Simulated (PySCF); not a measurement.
# CH6AlFSi (SMILES C[SiH2][AlH][F]): levels of theory compared

We compute a comparison of 3 runs (SVWN5/ANO-RCC-MB, SVWN5/ANO-RCC-VDZ, SVWN5/ANO-RCC-VDZP) of CH6AlFSi. Input form: a Python script.

The results are computed with PySCF 2.14.0.

### Step 1. The system as given

CH6AlFSi has 10 atoms, charge 0, and is taken as a singlet. As SMILES, `C[SiH2][AlH][F]`. Geometry: relaxed at PBE0-D4/def2-TZVP. This is one conformer, not always the lowest.

Bond lengths: C1–Si2 1.882 Å, Si2–Al3 2.453 Å, Al3–F4 1.655 Å, C1–H5 1.092 Å, C1–H6 1.092 Å, C1–H7 1.092 Å, Si2–H8 1.493 Å, Si2–H9 1.493 Å, Al3–H10 1.586 Å. Some angles: C1–Si2–Al3 113.1°, Si2–Al3–F4 117.3°, C1–Si2–H8 109.7°, C1–Si2–H9 109.6°, Al3–Si2–H8 109.0°, Al3–Si2–H9 108.9°, Si2–C1–H5 110.6°, Si2–C1–H6 111.0°, Si2–C1–H7 111.0°, Si2–Al3–H10 127.4°.

### Step 2. The energy at SVWN5/ANO-RCC-MB (sfX2C) (run 1)

The input, job.py:

```python
from pyscf import gto, dft

mol = gto.M(
    atom='''
C    0.209300   1.522100  -0.549700
Si  -0.487300   0.185700   0.578100
Al   0.320500  -2.061900   0.018500
F   -0.271300  -3.324400   0.910100
H   -0.171000   2.504900  -0.262800
H   -0.069900   1.340800  -1.589900
H    1.299800   1.551100  -0.495300
H   -1.978700   0.198000   0.509600
H   -0.129200   0.490400   1.995500
H    1.361100  -2.457900  -1.111000
''',
    charge=0,
    spin=0,
    max_memory=1860,
    verbose=4,
    basis='ano-rcc-mb',
)

mf = dft.RKS(mol)
mf.xc = 'svwn'
mf = mf.x2c()
mf.grids.level = 4
mf.conv_tol = 1e-10
mf.kernel()
if not mf.converged:
    mf = mf.newton().run(mf.mo_coeff, mf.mo_occ)

e_final = mf.e_tot
print('Final energy', e_final)
```

On the command line:

```bash
OMP_NUM_THREADS=1 python job.py
```

The log of the run:

```text
PySCF version 2.14.0

[... 84 lines left out ...]
converged SCF energy = -671.30080507249
Final energy -671.3008050724904
```

Wall time 9.6 s (1 thread of Arm Neoverse V1, shared host); peak memory 0.17 GiB.

### Step 3. The energy at SVWN5/ANO-RCC-VDZ (sfX2C) (run 2)

The input, input.xyz:

```xyz
10
CH6AlFSi
C      0.209300     1.522100    -0.549700
Si    -0.487300     0.185700     0.578100
Al     0.320500    -2.061900     0.018500
F     -0.271300    -3.324400     0.910100
H     -0.171000     2.504900    -0.262800
H     -0.069900     1.340800    -1.589900
H      1.299800     1.551100    -0.495300
H     -1.978700     0.198000     0.509600
H     -0.129200     0.490400     1.995500
H      1.361100    -2.457900    -1.111000
```

The input, calc.py:

```python
# C[SiH2][AlH][F]
from pyscf import gto, dft

system = gto.M(
    atom='input.xyz',
    max_memory=1860,
    verbose=4,
    basis='ano-rcc-vdz',
)

calc0 = dft.RKS(system, xc='svwn')
calc0 = calc0.sfx2c1e()
calc0.conv_tol = 1e-10
calc0.grids.level = 4
calc0.kernel()
if not calc0.converged:
    calc0 = calc0.newton().run(calc0.mo_coeff, calc0.mo_occ)

energy = calc0.e_tot
print('Final energy', energy)
```

On the command line:

```bash
OMP_NUM_THREADS=1 python calc.py
```

The log of the run:

```text
PySCF version 2.14.0

[... 86 lines left out ...]
converged SCF energy = -671.409939939705
Final energy -671.4099399397052
```

Run time: 12 s. Hardware: 1 thread of Arm Neoverse V1, shared host; peak memory 0.2 GiB.

### Step 4. The energy at SVWN5/ANO-RCC-VDZP (sfX2C) (run 3)

The input, input.py:

```python
# C[SiH2][AlH][F]
from pyscf import gto, dft

mol = gto.Mole()
mol.atom = '''
C      0.395520     2.876352    -1.038782
Si    -0.920864     0.350922     1.092451
Al     0.605657    -3.896426     0.034960
F     -0.512683    -6.282206     1.719840
H     -0.323143     4.733575    -0.496620
H     -0.132092     2.533745    -3.004476
H      2.456266     2.931154    -0.935981
H     -3.739201     0.374166     0.963004
H     -0.244153     0.926722     3.770948
H      2.572106    -4.644758    -2.099486
'''
mol.basis = 'ano-rcc-vdzp'
mol.unit = 'bohr'
mol.verbose = 4
mol.spin = 0
mol.max_memory = 1860
mol.build()

myscf = dft.RKS(mol)
myscf.xc = 'svwn'
myscf = myscf.x2c()
myscf.conv_tol = 1e-10
myscf.grids.level = 4
myscf.kernel()
if not myscf.converged:
    myscf = myscf.newton().run(myscf.mo_coeff, myscf.mo_occ)

e_tot = myscf.e_tot
print('E = %.10f Eh' % e_tot)
```

On the command line:

```bash
OMP_NUM_THREADS=1 python input.py
```

The log of the run:

```text
PySCF version 2.14.0

[... 88 lines left out ...]
converged SCF energy = -671.486461551025
E = -671.4864615510 Eh
```

Run time: 36 s. Hardware: 1 thread of Arm Neoverse V1, shared host; peak memory 0.32 GiB.

### Step 5. Overview of the runs

```csv
run,level,energy (Eh),dipole moment (D),HOMO energy (eV),LUMO energy (eV),wall time
1,SVWN5/ANO-RCC-MB (sfX2C),-671.300805,1.65,-7.36,-3.21,9.6 s
2,SVWN5/ANO-RCC-VDZ (sfX2C),-671.409940,3.06,-6.79,-2.80,12 s
3,SVWN5/ANO-RCC-VDZP (sfX2C),-671.486462,2.70,-6.53,-2.67,36 s
```

### Step 6. Outcome

| quantity | value |
| --- | --- |
| run 3: total energy | -671.48646 Eh |
| run 3: dipole moment | 2.70 D |
| run 3: HOMO energy | -6.53 eV |
| run 3: LUMO energy | -2.67 eV |
| run 3: HOMO–LUMO gap | 3.86 eV |

The dipole moment (its size) runs from 1.65 D (SVWN5/ANO-RCC-MB) to 3.06 D (SVWN5/ANO-RCC-VDZ). The HOMO–LUMO gap runs from 3.86 eV (SVWN5/ANO-RCC-VDZP) to 4.15 eV (SVWN5/ANO-RCC-MB). In run 1 the basis is minimal, so the values are rough. All runs together took 58 s, the longest 36 s.
